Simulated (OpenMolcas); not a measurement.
# GeH3O (SMILES [O][GeH3]): a chain of runs, part 2 of 4

OpenMolcas 26.06. The steps go on from the part before.

## Step 4: An energy scan at CASPT2(3,3)/ANO-R1 (sfX2C, ipea shift 0.25 Eh, pt2 variant SS) (run 3)

step3.inp

```
>>> COPY $CurrDir/step2.RasOrb $Project.RasOrb
>>> ForEach K in (1, 2, 3, 4, 5, 6, 7, 8, 9)

&GATEWAY
  Coord=$CurrDir/point$K.xyz
  Basis=ANO-R1
  Group=NoSym

&SEWARD

&RASSCF
  FileOrb=$Project.RasOrb
  Spin=2
  Nactel=3 0 0
  Inactive=20
  Ras2=3
  OrbListing=Nothing
  OrbAppear=Compact

&CASPT2
  Imaginary=0.2
  Frozen=10
>>> EndDo
```

The run is started by

```sh
$ export MOLCAS_MEM=1860
$ pymolcas step3.inp > step3.log
```

Output:

```text
--- Start Module: gateway ---

                                              &GATEWAY

                       available to each process: 1.9 GB of memory, 1 thread

++    Symmetry information:
      ---------------------

                    Character Table for C1

                             E
                    a        1  x, y, xy, Rz, z, xz, Ry, yz, Rx, I
--

++    Basis set information:
      ----------------------

      Basis set label: O.ANO-R...3S2P1D.

      Electronic valence basis set:
      ------------------
      Associated Effective Charge   8.000000 au
      Associated Actual Charge      8.000000 au
      Nuclear Model: Finite nucleus - Gaussian distribution
        Gaussian exponent, Xi/bohr**(-2):  5.86314E+08

      Shell  nPrim  nBasis  Cartesian Spherical Contaminant
         s      13       3        X
         p       8       2        X
         d       4       1                 X

      Basis set label: GE.ANO-R...5S4P3D1F.

      Electronic valence basis set:
      ------------------
      Associated Effective Charge  32.000000 au
      Associated Actual Charge     32.000000 au
      Nuclear Model: Finite nucleus - Gaussian distribution
        Gaussian exponent, Xi/bohr**(-2):  2.52356E+08

      Shell  nPrim  nBasis  Cartesian Spherical Contaminant
         s      20       5        X
         p      15       4        X
         d       9       3                 X
         f       6       1                 X

      Basis set label: H.ANO-R...2S1P.

      Electronic valence basis set:
      ------------------
      Associated Effective Charge   1.000000 au
      Associated Actual Charge      1.000000 au
      Nuclear Model: Finite nucleus - Gaussian distribution
        Gaussian exponent, Xi/bohr**(-2):  2.12482E+09

      Shell  nPrim  nBasis  Cartesian Spherical Contaminant
         s       7       2        X
         p       4       1        X
--

++    Molecular structure info:
      -------------------------

                    ************************************************
                    **** Cartesian Coordinates / bohr, angstrom ****
                    ************************************************

     Center  Label                x              y              z                     x              y              z
        1      O1              -2.441955       0.701264       1.311188             -1.292227       0.371093       0.693851
        2      GE2              0.136627      -0.106392      -0.107525              0.072300      -0.056300      -0.056900
        3      H3              -0.306514      -0.172343      -2.975752             -0.162200      -0.091200      -1.574700
        4      H4               1.035570      -2.679821       0.891006              0.548000      -1.418100       0.471500
        5      H5               1.957189       2.028432       0.645152              1.035700       1.073400       0.341400

                    ***************************************
                    *    InterNuclear Distances / bohr    *
                    ***************************************

               1 O1            2 GE2           3 H3            4 H4            5 H5
    1 O1       0.000000
    2 GE2      3.051908        0.000000
    3 H3       4.868383        2.903006        0.000000
    4 H4       4.868415        2.903050        4.800046        0.000000
    5 H5       4.643000        2.904900        4.804031        4.803901        0.000000

                    *******************************************
                    *    InterNuclear Distances / angstrom    *
                    *******************************************

               1 O1            2 GE2           3 H3            4 H4            5 H5
    1 O1       0.000000
    2 GE2      1.615000        0.000000
    3 H3       2.576237        1.536205        0.000000
    4 H4       2.576254        1.536228        2.540075        0.000000
    5 H5       2.456970        1.537207        2.542183        2.542115        0.000000

                    **************************************
                    *    Valence Bond Angles / degree    *
                    **************************************
                          Atom centers                 Phi
                      3 H3       2 GE2      4 H4       111.53
                      3 H3       2 GE2      5 H5       111.61
                      4 H4       2 GE2      5 H5       111.61
--

            Nuclear Potential Energy            122.57794278 au

--- Stop Module: gateway /rc=_RC_ALL_IS_WELL_ ---

--- Start Module: seward ---

                                              &SEWARD

                       available to each process: 1.9 GB of memory, 1 thread

               SEWARD will generate:
                  Multipole Moment integrals up to order  2
                  Kinetic Energy integrals
                  Nuclear Attraction integrals (finite nuclei - Gaussian type)
                  One-Electron Hamiltonian integrals
                  Velocity integrals
                  Relativistic X2C integrals
                  Orbital angular momentum around ( -0.2825   0.0271   0.1245 )
                  Velocity quadrupole around ( -0.2825   0.0271   0.1245 )
                  Atomic mean-field integrals
                  Two-Electron Repulsion integrals

                   Integrals are discarded if absolute value <: 1.00E-14
                   Integral cutoff threshold is set to       <: 1.00E-16

            Nuclear Potential Energy            122.57794278 au

      Basis set specifications :
      Symmetry species         a
      Basis functions           68

[... 103 lines left out ...]
      Convergence after 12 iterations
[... 12 lines left out ...]
      conf/sym  111     Coeff  Weight
[... 14 lines left out ...]
      RASSCF energy for state  1                  -2173.77730741
[... 42 lines left out ...]
      Dipole Moment (debye):
[... 130 lines left out ...]
      Imaginary shift                            0.20
[... 49 lines left out ...]
      Total energy:           -2174.3986706377
[... 264 lines left out ...]
                                         RASSCF iterations: Energy and convergence statistics
[... 22 lines left out ...]
      energy=   -2173.801450
[... 11 lines left out ...]
++    Final optimization conditions:
[... 17 lines left out ...]
      Von Neumann Entropy (Root   1) =  0.59759
[... 117 lines left out ...]
 ###    WARNING: User changed nr of frozen orbitals.                         ###
[... 89 lines left out ...]
      Reference energy:       -2173.8014496645
[... 201 lines left out ...]
      Nuclear repulsion energy =  106.79227753
[... 89 lines left out ...]
      printout of CI-coefficients larger than  0.05 for root  1
[... 10 lines left out ...]
      *                                                    Final results                                                     *
[... 19 lines left out ...]
::    RASSCF root number  1 Total energy:  -2173.79447557
[... 106 lines left out ...]
      Spin density orbitals for root   1 are written to the SPDORB.1 file
[... 99 lines left out ...]
  FINAL CASPT2 RESULT:
[... 31 lines left out ...]
::    CASPT2 Root  1     Total energy:  -2174.40432988
[... 257 lines left out ...]
      Note: transformation to natural orbitals
[... 10 lines left out ...]
      Natural orbitals and occupation numbers for root  1
[... 20 lines left out ...]
      Final state energy(ies):
[... 106 lines left out ...]
      Natural orbitals for root   1 are written to the RASORB.1 file
[... 72 lines left out ...]
 Compute H0 matrices for state    1
[... 34 lines left out ...]
      Reference weight:           0.89945
[... 273 lines left out ...]
      Convergence after 13 iterations
[... 12 lines left out ...]
      conf/sym  111     Coeff  Weight
[... 16 lines left out ...]
      RASSCF energy for state  1                  -2173.73248685
[... 42 lines left out ...]
      Dipole Moment (debye):
[... 129 lines left out ...]
      Imaginary shift                            0.20
[... 49 lines left out ...]
      Total energy:           -2174.3286539669
[... 263 lines left out ...]
                                         RASSCF iterations: Energy and convergence statistics
[... 22 lines left out ...]
      energy=   -2173.712177
[... 13 lines left out ...]
++    Final optimization conditions:
[... 17 lines left out ...]
      Von Neumann Entropy (Root   1) =  1.35258
[... 116 lines left out ...]
 ###    WARNING: User changed nr of frozen orbitals.                         ###
[... 86 lines left out ...]
      Reference energy:       -2173.7121773159
[... 199 lines left out ...]
      Nuclear repulsion energy =   74.38595257
[... 89 lines left out ...]
      printout of CI-coefficients larger than  0.05 for root  1
[... 11 lines left out ...]
      *                                                    Final results                                                     *
[... 19 lines left out ...]
::    RASSCF root number  1 Total energy:  -2173.70593561
[... 105 lines left out ...]
      Spin density orbitals for root   1 are written to the SPDORB.1 file
[... 96 lines left out ...]
  FINAL CASPT2 RESULT:
[... 30 lines left out ...]
::    CASPT2 Root  1     Total energy:  -2174.29181098
[... 257 lines left out ...]
      Note: transformation to natural orbitals
[... 10 lines left out ...]
      Natural orbitals and occupation numbers for root  1
[... 20 lines left out ...]
      Final state energy(ies):
[... 107 lines left out ...]
      Natural orbitals for root   1 are written to the RASORB.1 file
[... 72 lines left out ...]
 Compute H0 matrices for state    1
[... 32 lines left out ...]
      Reference weight:           0.90389
[... 273 lines left out ...]
      Convergence after  6 iterations
[... 12 lines left out ...]
      conf/sym  111     Coeff  Weight
[... 16 lines left out ...]
      RASSCF energy for state  1                  -2173.70430549
[... 42 lines left out ...]
      Dipole Moment (debye):
[... 56 lines left out ...]
      NBO located      1.004 non-bonded electrons on atom GE2
      NBO located      1.002 non-bonded electrons on atom GE2
      NBO located      0.999 non-bonded electrons on atom GE2
      NBO located      0.999 non-bonded electrons on atom GE2
      NBO located      1.001 non-bonded electrons on atom GE2
      NBO located      1.000 non-bonded electrons on atom GE2
      NBO located      1.000 non-bonded electrons on atom GE2
      NBO located      1.000 non-bonded electrons on atom GE2
      NBO located      1.000 non-bonded electrons on atom GE2
      NBO located      1.000 non-bonded electrons on atom GE2
      NBO located      1.000 non-bonded electrons on atom GE2
      NBO located      1.000 non-bonded electrons on atom GE2
      The remaining    6.596 electrons are to be considered as diffuse
--

--

      Average orbitals are written to the RASORB file
      Natural orbitals for root   1 are written to the RASORB.1 file
      Spin density orbitals for root   1 are written to the SPDORB.1 file

--- Stop Module: rasscf /rc=_RC_ALL_IS_WELL_ ---
--- Module rasscf spent 2 seconds ---

--- Start Module: caspt2 ---

                                              &CASPT2

                       available to each process: 1.9 GB of memory, 1 thread

 ###############################################################################
 ###    WARNING: User changed nr of frozen orbitals.                         ###
 ###############################################################################

++    Wave function specifications:
      -----------------------------

      Number of closed shell electrons          20
      Number of electrons in active shells       3
      Max number of holes in RAS1 space          0
      Max number of electrons in RAS3 space      0
      Number of inactive orbitals               10
      Number of active orbitals                  3
      Number of secondary orbitals              45
      Spin quantum number                      0.5
      State symmetry                             1
      Number of CSFs                             8
      Number of CASSCF root(s) available         1
      CASPT2 state passed to geometry opt.       1
      A file JOBMIX will be created
      This is a CASSCF or RASSCF reference function
--

++    Orbital specifications:
      -----------------------

      Symmetry species                           1
                                                 a
      Frozen orbitals                           10
      Inactive orbitals                         10
      Active orbitals                            3
      Secondary orbitals                        45
      Deleted orbitals                           0
      Number of basis functions                 68
--

++    CASPT2 specifications:
      ----------------------

      Type of calculation                        SS-CASPT2
      Fock operator                              state-specific
      IPEA shift                                 0.25
      Real shift                                 0.00
      Imaginary shift                            0.20
      The input orbitals will be transformed to quasi-canonical
--

--------------------------------------------------------------------------------
 Estimated memory requirements:
  POLY3 :                   250248
  RHS:                      318834
  SIGMA :                   374200
  PRPCTL:                        0
 Available workspace:    232487706

++ CASPT2 computation for group   1

********************************************************************************
 Multi-State initialization phase begins for group   1
--------------------------------------------------------------------------------
********************************************************************************
 Compute H0 matrices for state    1
--------------------------------------------------------------------------------
--------------------------------------------------------------------------------
 H0 matrices have been computed.

********************************************************************************
  CASPT2 EQUATION SOLUTION
--------------------------------------------------------------------------------

  Total nr of CASPT2 parameters:
   Before reduction:      194955
   After  reduction:      189795

 Variance of |WF0>:       5.5558807842

 The contributions to the second order correlation energy in atomic units.
-----------------------------------------------------------------------------------------------------------------------------
  IT.      VJTU        VJTI        ATVX        AIVX        VJAI        BVAT        BJAT        BJAI        TOTAL       RNORM
-----------------------------------------------------------------------------------------------------------------------------
   1    -0.000000   -0.000002   -0.000002   -0.023699   -0.017953   -0.007804   -0.061317   -0.471505   -0.582282    0.001705
   2    -0.000000   -0.000002   -0.000002   -0.023737   -0.017958   -0.007828   -0.061425   -0.471510   -0.582461    0.000087
   3    -0.000000   -0.000002   -0.000002   -0.023738   -0.017958   -0.007828   -0.061426   -0.471510   -0.582464    0.000013
   4    -0.000000   -0.000002   -0.000002   -0.023738   -0.017958   -0.007828   -0.061425   -0.471510   -0.582463    0.000001
-----------------------------------------------------------------------------------------------------------------------------

  FINAL CASPT2 RESULT:

      Reference energy:       -2173.7043054923
      E2 (Non-variational):      -0.5824634197
      Shift correction:          -0.0014052536
      E2 (Variational):          -0.5838686733
      Total energy:           -2174.2881741655
      Residual norm:              0.0000000602
      Reference weight:           0.90407

      Contributions to the CASPT2 correlation energy
      Active & Virtual Only:         -0.0078299655
      One Inactive Excited:          -0.0851631673
      Two Inactive Excited:          -0.4894702868

++ Denominators, etc.
--------------------------------------------------------------------------------------------------------------
 Report on small energy denominators, large coefficients, and large energy contributions.
CASE  SYMM ACTIVE-MIX  NON-ACTIVE INDICES          DENOMINATOR     RHS VALUE       COEFFICIENT     CONTRIBUTION
VJTU     1  Mu1.0001  In1.019                       0.23361229      0.00000120     -0.00000455     -0.00000000
VJTU     1  Mu1.0002  In1.019                       0.29112952      0.00000022      0.00000457      0.00000000
VJTU     1  Mu1.0003  In1.019                       0.29346125     -0.00000006      0.00000626     -0.00000000
[... 24 lines of this table left out ...]
BJAIM    1  Se1.057 In1.013 Se1.058 In1.015        12.74292700     -0.25540471      0.02003784     -0.00511776
--

   (Skipping property calculation,
    use PROP keyword to activate)
--

  Total CASPT2 energies:
::    CASPT2 Root  1     Total energy:  -2174.28817417

  A NEW JOBIPH FILE NAMED 'JOBMIX' IS PREPARED.
********************************************************************************
--- Stop Module: caspt2 /rc=_RC_ALL_IS_WELL_ ---

>>> END FOREACH

.##################.
.# Happy landing! #.
.##################.

    Timing: Wall=87.51 User=72.91 System=13.75
```

Wall time 88 s (1 thread of AMD EPYC 7R43 (Zen 3), shared host); peak memory 0.46 GiB.

The scan, from its lowest point:

```csv
Ge2–O1 (Å),energy (kJ/mol)
1.615,46.7
1.795,0.0
1.974,31.9
2.243,122.6
2.602,230.6
3.051,301.5
3.589,327.3
4.307,334.7
5.384,336.8
```

[end of part 2 of 4]
